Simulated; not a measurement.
Consider vertical energies of changing the electron count of CH6FPSSi, SMILES CS[SiH](F)P (unnamed code's Python interface).

The script reads `ch6fpssi.xyz`:
```text
11

C    -1.35400    0.58560    1.69210
S     0.26860    0.89390    1.06260
Si    0.19560   -0.05350   -0.86480
F    -0.27610   -1.52590   -0.66760
P     2.28400   -0.19280   -1.65840
H    -2.13950    1.10880    1.01610
H    -1.59080   -0.43570    1.77670
H    -1.45830    1.10350    2.66310
H    -0.64670    0.72440   -1.72670
H     2.02390   -1.15840   -2.60740
H     2.75870   -1.10690   -0.66500
```

Script `ch6fpssi.py`:
```python
import dft


def total_energy(molecule, charge=0, unpaired=0):
    calc = (
        molecule.calculation()
        .basis(gaussian="def2-SVPD")
        .functional("pbe")
    )
    if charge:
        calc = calc.charge(charge)
    if unpaired:
        calc = calc.spin("collinear", total=unpaired)
    report = calc.run(threads=1, backend="cpu").report
    if report["published_state_doubts"]:
        print("  doubts:", report["published_state_doubts"])
    return report["free_energy_ev"]


def main() -> None:
    geometry = dft.Crystal.molecule_from_extxyz("ch6fpssi.xyz")

    parent = total_energy(geometry, 0, 0)
    cation = total_energy(geometry, 1, 1)
    print(f"E(N)   = {parent:.5f} eV")
    print(f"E(N-1) = {cation:.5f} eV  (1 unpaired)")
    print(f"vertical ionisation energy {cation - parent:.3f} eV")
    anion = total_energy(geometry, -1, 1)
    print(f"E(N+1) = {anion:.5f} eV  (1 unpaired)")
    print(f"vertical electron affinity {parent - anion:.3f} eV" + ("" if anion < parent else " (unbound in this basis)"))
    print(f"fundamental gap IP - EA = {cation + anion - 2 * parent:.3f} eV")


if __name__ == "__main__":
    main()
```

What does it cost to change the electron count at this fixed geometry?

At this unrelaxed geometry removing an electron costs 8.58 eV and an added one is unbound in this basis (by 0.89 eV).

The output:

```console
$ python ch6fpssi.py
E(N)   = -31826.94418 eV
E(N-1) = -31818.36096 eV  (1 unpaired)
vertical ionisation energy 8.583 eV
E(N+1) = -31826.05292 eV  (1 unpaired)
vertical electron affinity -0.891 eV (unbound in this basis)
fundamental gap IP - EA = 9.474 eV
```

Total energies depend on the basis set; only differences at equal settings carry meaning. The geometry is a force-field or estimated start, not a minimum of this method, and the basis set is short of its limit. All parts are taken at fixed geometry, without zero-point energy. At an unrelaxed start these energies can be a whole eV from those at the minimum, and a small affinity can change sign. A negative electron affinity means that the anion is unbound here; its size hangs on the basis and tends to about zero as the basis grows, and so does its part in any gap built on it. It ran for 38 s on 1 thread of Intel(R) Xeon(R) Platinum 8488C (Sapphire Rapids), on a shared host, peak memory 0.41 GiB.
